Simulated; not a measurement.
# Two self-consistent states of MnSb, rocksalt type

An SCF can end in more than one state. Here MnSb, rocksalt type, a structure type of another compound, with these elements put in, is run from each state found earlier: which lies lowest, and what else changes?

Method: DFT, PBEsol, with U_eff = 4.65 eV on Mn d, plane waves, PAW.

**1. The system as given**

It takes space group Fm-3m (No. 225, cubic). Conventional cell: a = 5.511 Å, b = 5.511 Å, c = 5.511 Å, α = 90.00°, β = 90.00°, γ = 90.00°. Around Mn (site symmetry m-3m) lie 6 Sb at 2.76 Å. Sb (site symmetry m-3m) is surrounded by 6 Mn at 2.76 Å.

Coordinates:

```
Mn Sb
1.0
     5.51079    2.75540    2.75540
     2.75540    5.51079    2.75540
     2.75540    2.75540    5.51079
Mn Sb
2 2
Direct
  0.00000 0.00000 0.00000
  0.50000 0.50000 0.50000
  0.25000 0.25000 0.25000
  0.75000 0.75000 0.75000
```

The states: A, Mn1 up, Mn2 up (collinear spin); B, Mn1 up, Mn2 down (collinear spin). Each run reads its own saved solution as saved_state.

**2. Run from state A**

File input.yaml:

```yaml
crystal:
  lattice:
    - [5.51079441, 2.7553972, 2.7553972]
    - [2.7553972, 5.51079441, 2.7553972]
    - [2.7553972, 2.7553972, 5.51079441]
  atoms:
    - { symbol: Mn, position: [0.0, 0.0, 0.0], spin: 4.0 }
    - { symbol: Mn, position: [0.5, 0.5, 0.5], spin: 4.0 }
    - { symbol: Sb, position: [0.25, 0.25, 0.25] }
    - { symbol: Sb, position: [0.75, 0.75, 0.75] }
kpoints:
  mp_grid: { grid: [6, 6, 6], shift: [0, 0, 0] }
  band_path:
    path:
      - [0.0, 0.0, 0.0]
      - [0.5, 1.0, 0.5]
      - [0.875, 1.25, 0.875]
      - [1.125, 1.125, 0.75]
      - [0.0, 0.0, 0.0]
      - [1.0, 1.0, 1.0]
      - [1.0, 1.25, 0.75]
      - [0.5, 1.0, 0.5]
    npoints: 20
magnetization:
  spin_polarized: true
scf:
  occupations: { method: fermi_dirac }
  lower_state_search: "off"
  max_iter: 200
hamiltonian:
  pseudopotentials: { kind: paw }
  xc: pbesol
  hubbard:
    projectors: all-electron-ortho-atomic
    sites: [{ species: Mn, l: d, u_eff: 4.65 }]
basis:
  ecutwfc: 420
  fft_grid_basis: typed
output:
  forces: true
  stress: true
  eigenvalues: true
  bader: true
  populations: true
  elf: true
  write_potential: true
  volumetric_format: npy
  dos:
    e_range: [-12, 8]
    de: 0.05
    projected: { site_lists: { Mn: [Mn], Sb: [Sb] } }
checkpoint:
  read: saved_state
```

Launch:

```
$ dft run input.yaml --threads 1 --pin off --max-ram 2560MiB --backend cpu --events-out ev --progress --plain --runs-dir out
```

**4. Run from state B**

input.yaml, as its differences from that of step 2:

```diff
@@ -7,3 +7,3 @@
     - { symbol: Mn, position: [0.0, 0.0, 0.0], spin: 4.0 }
-    - { symbol: Mn, position: [0.5, 0.5, 0.5], spin: 4.0 }
+    - { symbol: Mn, position: [0.5, 0.5, 0.5], spin: -4.0 }
     - { symbol: Sb, position: [0.25, 0.25, 0.25] }
@@ -12,13 +12,2 @@
   mp_grid: { grid: [6, 6, 6], shift: [0, 0, 0] }
-  band_path:
-    path:
-      - [0.0, 0.0, 0.0]
-      - [0.5, 1.0, 0.5]
-      - [0.875, 1.25, 0.875]
-      - [1.125, 1.125, 0.75]
-      - [0.0, 0.0, 0.0]
-      - [1.0, 1.0, 1.0]
-      - [1.0, 1.25, 0.75]
-      - [0.5, 1.0, 0.5]
-    npoints: 20
 magnetization:
```

(Steps that only read results are left out.)

Before running it: what results should come out? Wanted: for each run, free energy; largest site moment; size of the net moment; gap; pressure; largest force.

**Answer**, as computed:

| state | free energy (meV/atom) | largest site moment (μB) | size of the net moment (μB/cell) | gap (eV) | pressure (GPa) | largest force (eV/Å) | SCF cycles |
| --- | --- | --- | --- | --- | --- | --- | --- |
| A | 0.0 | 4.26 | 8.32 | metal | 8.3 | 0.00 | 6 |
| B | 155.6 | 4.26 | 0.00 | metal | 9.9 | 0.00 | 6 |

What this shows: State A lies lowest, 155.6 meV per atom under state B. At the same volume their pressures differ by 1.7 GPa. Every run converged, so convergence alone does not show that a state is the lowest.

Limits of this run: the k mesh is coarse for a cell without a gap.

Run times: of two timed runs behind this (inputs of 4 atoms), the shorter needed 44 s of wall time and the longer 64 s, on one thread (processor not recorded). The program was a development build.
